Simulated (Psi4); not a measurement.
**M06-2X/def2-TZVP (core potential) run of ZrO2 (SMILES [O]=[Zr]=[O])**

What is the vertical singlet–triplet gap of ZrO2 at M06-2X/def2-TZVP (core potential)? 

The results are computed with Psi4 1.11.

**1. The structure to begin with**

ZrO2: 3 atoms, total charge 0, spin state singlet. SMILES: `[O]=[Zr]=[O]`. The coordinates come from a PBE0-D4/def2-TZVP relaxation.

Bond lengths: O1–Zr2 1.761 Å, Zr2–O3 1.761 Å. Angles: O1–Zr2–O3 107.9°.

**2. The energy at M06-2X/def2-TZVP (core potential)**

Contents of calc.in:

```
memory 1.6 GB

molecule m {
  0 1
  O      0.654500     1.252500     0.388400
  Zr     0.348500    -0.481700     0.351800
  O     -1.003000    -0.770800    -0.740100
  units angstrom
  symmetry c1
}

set {
  basis                def2-TZVP
  puream               true
  e_convergence        1e-09
  d_convergence        1e-08
  scf_type             pk
  dft_radial_points    99
  dft_spherical_points 590
}

result, w = energy('m06-2x', return_wfn=True)
print_variables()
```

Run with:

```
$ psi4 calc.in calc.out -n 1
```

calc.out:

```text
[...]
    !!!  WARNING: ECP capability is in beta. Please check occupations closely.  !!!
[...]
  Running in c1 symmetry.
[...]
  Nuclear repulsion =   69.572827701783453
[...]
  Multiplicity = 1
[...]
  Nalpha       = 14
  Nbeta        = 14
[...]
    Number of basis functions: 102
[...]
   @RKS iter   1:  -196.71631907854757   -2.13565e-01   1.27726e-02 ADIIS/DIIS
[...]
   @RKS iter  14:  -197.44834063215325   -5.79803e-12   3.56536e-09 DIIS
[...]
    Orbital Energies [Eh]
    ---------------------
    Doubly Occupied:
       1A    -19.564818     2A    -19.564815     3A     -2.230810
       4A     -1.380535     5A     -1.363972     6A     -1.338683
       7A     -0.930573     8A     -0.913214     9A     -0.395773
      10A     -0.377078    11A     -0.366732    12A     -0.348629
      13A     -0.332151    14A     -0.307945
[...]
  @RKS Final Energy:  -197.44834063215325
   => Energetics <=
    Nuclear Repulsion Energy =             69.5728277017834529
    One-Electron Energy =                -425.9663749716547727
    Two-Electron Energy =                 170.1367074285140859
    DFT Exchange-Correlation Energy =     -11.1915007907960380
    Empirical Dispersion Energy =           0.0000000000000000
    VV10 Nonlocal Energy =                  0.0000000000000000
    Total Energy =                       -197.4483406321532470
[...]
 Multipole Moments:
 ------------------------------------------------------------------------------------
     Multipole            Electronic (a.u.)      Nuclear  (a.u.)        Total (a.u.)
 ------------------------------------------------------------------------------------
 L = 1.  Multiply by 2.5417464519 to convert [e a0] to [Debye]
 Dipole X            :         14.4077043          -12.0894938            2.3182105
 Dipole Y            :        -14.1444414           11.8685603           -2.2758811
 Dipole Z            :          0.0000001            0.0000000            0.0000001
 Magnitude           :                                                    3.2486512
[...]
```

Wall time 27 s (1 thread of Intel Xeon Platinum 8375C at 2.90GHz (Ice Lake), shared host); peak memory 0.66 GiB.

**3. The triplet, same level**

Contents of o2zr.xyz:

```xyz
3
O2Zr
O      0.654500     1.252500     0.388400
Zr     0.348500    -0.481700     0.351800
O     -1.003000    -0.770800    -0.740100
```

Contents of run.py:

```python
import psi4

psi4.set_memory(1600000000)
psi4.set_num_threads(1)
psi4.core.set_output_file('psi4.out', False)

with open('o2zr.xyz') as f:
    atoms = ''.join(f.readlines()[2:])
geom = psi4.geometry('0 3\n' + atoms + 'symmetry c1\nno_reorient\nno_com')

psi4.set_options({
    'basis': 'def2-TZVP',
    'reference': 'uks',
    'puream': True,
    'e_convergence': 1e-09,
    'd_convergence': 1e-08,
    'scf_type': 'pk',
    'dft_radial_points': 99,
    'dft_spherical_points': 590,
    'maxiter': 100,
})

energy_value, wavefunction = psi4.energy('M06-2X', return_wfn=True)
psi4.oeprop(wavefunction, 'QUADRUPOLE', 'DIPOLE', 'LOWDIN_CHARGES')
print('E =', round(energy_value, 9))
```

Run with:

```
$ python run.py
```

psi4.out:

```text
[...]
    !!!  WARNING: ECP capability is in beta. Please check occupations closely.  !!!
[...]
  Running in c1 symmetry.
[...]
  Nuclear repulsion =   69.572827701783439
[...]
  Multiplicity = 3
[...]
  Nalpha       = 15
  Nbeta        = 13
[...]
    Number of basis functions: 102
[...]
   @UKS iter   1:  -196.97274506164922   -5.26030e-01   9.16439e-03 DIIS/ADIIS
[...]
   @UKS iter  25:  -197.36844414098525   -1.36708e-11   6.85962e-09 DIIS
[...]
   @S^2 Observed:                2.044962768E+00
[...]
    Orbital Energies [Eh]
    ---------------------
    Alpha Occupied:
       1A    -19.663599     2A    -19.663585     3A     -2.263946
       4A     -1.425722     5A     -1.395947     6A     -1.362860
       7A     -1.032708     8A     -1.012051     9A     -0.507396
      10A     -0.461848    11A     -0.449258    12A     -0.438510
      13A     -0.434857    14A     -0.421969    15A     -0.223908
    Alpha Virtual:
      16A     -0.049790    17A     -0.046286    18A      0.001241
      19A      0.030835    20A      0.035330    21A      0.046503
      22A      0.066277    23A      0.066538    24A      0.121002
      25A      0.135356    26A      0.167214    27A      0.182975
[...]
  @UKS Final Energy:  -197.36844414098525
   => Energetics <=
    Nuclear Repulsion Energy =             69.5728277017834387
    One-Electron Energy =                -424.2170001615324395
    Two-Electron Energy =                 168.3957039487090412
    DFT Exchange-Correlation Energy =     -11.1199756299452499
    Empirical Dispersion Energy =           0.0000000000000000
    VV10 Nonlocal Energy =                  0.0000000000000000
    Total Energy =                       -197.3684441409852468
[...]
 Multipole Moments:
 ------------------------------------------------------------------------------------
     Multipole            Electronic (a.u.)      Nuclear  (a.u.)        Total (a.u.)
 ------------------------------------------------------------------------------------
 L = 1.  Multiply by 2.5417464519 to convert [e a0] to [Debye]
 Dipole X            :         -1.9262647            2.6342782            0.7080136
 Dipole Y            :          2.6626478           -3.6411243           -0.9784765
 Dipole Z            :         -1.9461053            2.6607344            0.7146291
 Magnitude           :                                                    1.4033511
 L = 2.  Multiply by 1.3450342976 to convert [e a0^2] to [Debye ang]
 Quadrupole XX       :        -71.7245725           46.1826566          -25.5419159
 Quadrupole XY       :        -41.1171444           38.3122397           -2.8049047
[...]
```

Standard output:

```text
E = -197.368444141
```

It took 64 s on 1 thread of Intel Xeon Platinum 8375C at 2.90GHz (Ice Lake), shared host; peak memory 0.68 GiB.

**4. Outcome**

At M06-2X/def2-TZVP (core potential):

| quantity | value |
| --- | --- |
| singlet: total energy | -197.44834 Eh |
| singlet: dipole moment | 8.26 D |
| singlet: HOMO energy | -8.38 eV |
| singlet: LUMO energy | -2.58 eV |
| singlet: HOMO–LUMO gap | 5.80 eV |
| triplet: total energy | -197.36844 Eh |
| triplet: dipole moment | 3.57 D |
| triplet: HOMO energy (highest over α and β) | -6.09 eV |
| triplet: LUMO energy (lowest over α and β) | -4.66 eV |
| triplet: ⟨S²⟩ | 2.045 |
| vertical energy of the triplet above the singlet | 2.174 eV |

In words: At this shape the triplet lies 2.17 eV (210 kJ/mol) above the singlet.
